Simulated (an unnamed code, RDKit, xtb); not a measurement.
# C4H6BCl: ranking a sample of isomers, part 2 of 2

Which of a sample of isomers of C4H6BCl is the most stable in the gas at 298.15 K, and what are its properties? The sample is small against all isomers, and the most stable one of this formula need not be in it.

xtb, the unnamed code and PySCF; isolated molecules.

### Step 10. c634a at MP2/def2-TZVPP

Input file input.yaml:

```yaml
basis:
  gaussian: {orbitals: def2-TZVPP}
crystal:
  periodic: [false, false, false]
  atoms:
    - {symbol: C, position_ang: [-2.657861, 1.470320, 1.375063]}
    - {symbol: C, position_ang: [-1.552781, 0.874713, 0.837322]}
    - {symbol: C, position_ang: [-0.841744, 1.243646, -0.368144]}
    - {symbol: C, position_ang: [0.245141, 0.580949, -0.808389]}
    - {symbol: B, position_ang: [-3.309575, 0.965701, 2.671132]}
    - {symbol: Cl, position_ang: [-3.370938, 2.870194, 0.561206]}
    - {symbol: H, position_ang: [-4.282527, 1.493669, 3.141753]}
    - {symbol: H, position_ang: [-2.811691, 0.009452, 3.214540]}
    - {symbol: H, position_ang: [-1.166219, 0.014115, 1.394697]}
    - {symbol: H, position_ang: [-1.225531, 2.102196, -0.926669]}
    - {symbol: H, position_ang: [0.647779, -0.281071, -0.266700]}
    - {symbol: H, position_ang: [0.764205, 0.880065, -1.722410]}
total_charge: 0
correlation: {method: mp2, frozen_orbitals: {H: 0, C: 1, B: 1, Cl: 5}}
```

Launch:

```sh
dft run input.yaml --threads 2 --pin off --max-ram 5220MiB --events-out events.jsonl --progress --plain --runs-dir runs
```

Standard output:

```text
Warning: RAYON_NUM_THREADS=2 ignored (pool sized by the plan → 2); use --threads N
Functional definition: HF
  name "HF"
  exchange = exact_x
  correlation = 0
1671 factors; integrals over basis functions are off by at most 7.3e-4 eV
mean field evaluation 1: about -17389.3601 eV, gradient 3.1e1 eV
mean field evaluation 2: about -17389.6649 eV, gradient 3.0e1 eV
mean field evaluation 4: about -17392.7518 eV, gradient 4.7e0 eV
mean field evaluation 8: about -17392.8301 eV, gradient 3.3e-1 eV
mean field -17392.83103167 eV, -639.1747511296 hartree, gradient 6.7e-6 eV, S^2 0.000000; 0 other end points of the search recorded, 0 dependent functions left out; unrestricted orbitals would lower it
mean field evaluation 16: about -17392.9173 eV, gradient 3.3e0 eV
10 core orbitals not correlated: weight in the atoms' cores, before any rotation towards them, 1.000 or more for the frozen orbitals, at most 0.000 for the correlated occupied ones
reference -17392.83103167 eV, -639.1747511296 hartree; 16, 16 occupied and 255, 255 virtual orbitals, 1671 factors
second order -25.20414115 eV of doubles, -0.00000000 eV of singles
Total energy: -17418.03517282 eV, -640.1009862327 hartree
```

Run time: 22 s. Hardware: 2 threads of AMD EPYC (Zen 3), shared host; peak memory 0.76 GiB.

### Step 11. c256a at CCSD(T)/def2-SVP

Input file input.yaml:

```yaml
basis:
  gaussian:
    orbitals: def2-SVP
crystal:
  periodic: [false, false, false]
  atoms:
    - {symbol: C, position_ang: [-2.275339, 0.748047, 1.899996]}
    - {symbol: C, position_ang: [-1.754017, 1.152947, 0.706678]}
    - {symbol: C, position_ang: [-0.519441, 0.667292, 0.126971]}
    - {symbol: C, position_ang: [-0.061500, 1.112736, -1.059148]}
    - {symbol: B, position_ang: [-3.592836, 1.316035, 2.442022]}
    - {symbol: Cl, position_ang: [1.403869, 0.560561, -1.786531]}
    - {symbol: H, position_ang: [-4.189729, 2.147061, 1.795764]}
    - {symbol: H, position_ang: [-4.051157, 0.954808, 3.499268]}
    - {symbol: H, position_ang: [-1.705729, -0.007092, 2.458511]}
    - {symbol: H, position_ang: [-2.301871, 1.907024, 0.126881]}
    - {symbol: H, position_ang: [0.053186, -0.085724, 0.677898]}
    - {symbol: H, position_ang: [-0.589590, 1.863487, -1.653207]}
correlation:
  method: ccsd_t
  frozen_orbitals: {H: 0, C: 1, B: 1, Cl: 5}
```

Launch:

```sh
dft run input.yaml --threads 2 --pin off --max-ram 5220MiB --events-out events.jsonl --progress --plain --runs-dir runs
```

Standard output (excerpt; [...] marks lines left out):

```text
Warning: RAYON_NUM_THREADS=2 ignored (pool sized by the plan → 2); use --threads N
Functional definition: HF
  name "HF"
[...]
1198 factors; integrals over basis functions are off by at most 9.9e-4 eV
[...]
mean field -17383.09811665 eV, -638.8170730997 hartree, gradient 1.5e-6 eV, S^2 0.000000; 0 other end points of the search recorded, 0 dependent functions left out; unrestricted orbitals would lower it
10 core orbitals not correlated: weight in the atoms' cores, before any rotation towards them, 1.000 or more for the frozen orbitals, at most 0.000 for the correlated occupied ones
reference -17383.09811665 eV, -638.8170730997 hartree; 16, 16 occupied and 92, 92 virtual orbitals, 1198 factors
second order -20.17980659 eV of doubles, -0.00000000 eV of singles
cycle   1  -21.08330577 eV  change   -9.0e-1 eV  update   1.1e-1
[...]
cycle  10  -21.82144497 eV  change    1.2e-5 eV  update   2.1e-5
perturbative correction -0.81808888 eV, -0.0300642120 hartree
Total energy: -17405.73765050 eV, -639.6490606231 hartree
```

Run time: 32 s. Hardware: 2 threads of AMD EPYC (Zen 3), shared host; peak memory 0.66 GiB.

For c634a, c256a, c623a, c212a, c040a, c373a the log finds that unrestricted Hartree-Fock orbitals lie lower, a sign to watch the closed-shell reference there.

### Step 12. The ranking

Energies in kcal/mol from c634a; G adds the thermal terms to the CCSD(T)/def2-SVP + MP2/def2-TZVPP - MP2/def2-SVP energy.

```tsv
label	SMILES	spin	B3LYP/def2-SVP	HF/def2-SVP	MP2/def2-SVP	CCSD(T)/def2-SVP + MP2/def2-TZVPP - MP2/def2-SVP	G	share at equilibrium	T1
c634a	B/C(Cl)=C/C=C	singlet	0.0	0.0	0.0	0.0	0.0	55.0 %	0.012
c623a	B/C=C(/Cl)C=C	singlet	1.2	2.7	0.5	1.0	0.7	17.1 %	0.012
c212a	B/C=C/C(=C)Cl	singlet	1.9	1.8	1.0	1.3	0.9	12.4 %	0.011
c256a	B/C=C/C=C/Cl	singlet	0.2	0.9	0.8	1.3	1.1	8.9 %	0.011
c040a	B/C=C(\Cl)C=C	singlet	1.9	2.8	0.8	1.8	1.3	6.3 %	0.011
c373a	B/C=C\C(=C)Cl	singlet	2.8	7.5	1.3	0.8	2.8	0.5 %	0.012
```

Lowest found: c634a, `B/C(Cl)=C/C=C`, a singlet. Bond lengths: C1–C2 1.366 Å, C2–C3 1.447 Å, C3–C4 1.347 Å, C1–B5 1.536 Å, C1–Cl6 1.769 Å, B5–H7 1.203 Å, B5–H8 1.207 Å, C2–H9 1.096 Å, C3–H10 1.094 Å, C4–H11 1.095 Å, C4–H12 1.093 Å. Some angles: C1–C2–C3 127.9°, C2–C1–B5 122.2°, C2–C1–Cl6 119.3°, B5–C1–Cl6 118.5°, C2–C3–C4 122.9°, C1–C2–H9 115.3°, C3–C2–H9 116.8°, C2–C3–H10 116.9°, C4–C3–H10 120.2°, C3–C4–H11 121.5°.

```xyz
12

C    -2.6579    1.4703    1.3751
C    -1.5528    0.8747    0.8373
C    -0.8417    1.2436   -0.3681
C     0.2451    0.5809   -0.8084
B    -3.3096    0.9657    2.6711
Cl   -3.3709    2.8702    0.5612
H    -4.2825    1.4937    3.1418
H    -2.8117    0.0095    3.2145
H    -1.1662    0.0141    1.3947
H    -1.2255    2.1022   -0.9267
H     0.6478   -0.2811   -0.2667
H     0.7642    0.8801   -1.7224
```

### Step 13. What came out

The summary covers parts 1 to 2.

| quantity | value |
| --- | --- |
| lowest structure found | B/C(Cl)=C/C=C, singlet |
| next finalist | B/C=C(/Cl)C=C, singlet, 0.7 kcal/mol higher in G |
| share at equilibrium, among the finalists | 55.0 % |
| funnel | 12 starts, 12 minima at GFN2-xTB, 15 screening runs, 6 relaxed, 6 ranked |

The lowest structure found is `B/C(Cl)=C/C=C`. Its margin of 0.7 kcal/mol is inside the likely error of CCSD(T)/def2-SVP + MP2/def2-TZVPP - MP2/def2-SVP with harmonic terms (about 1.5 kcal/mol), so the order of the first two is not settled. B3LYP/def2-SVP, HF/def2-SVP and MP2/def2-SVP already put its bonding pattern lowest among the structures in one piece. The search is not exhaustive (a finite list of starts, one conformer a finalist), so a lower isomer can't be ruled out. Only 12 drawn patterns were tried, so whole families of isomers are missing, and the result ranks this sample alone.
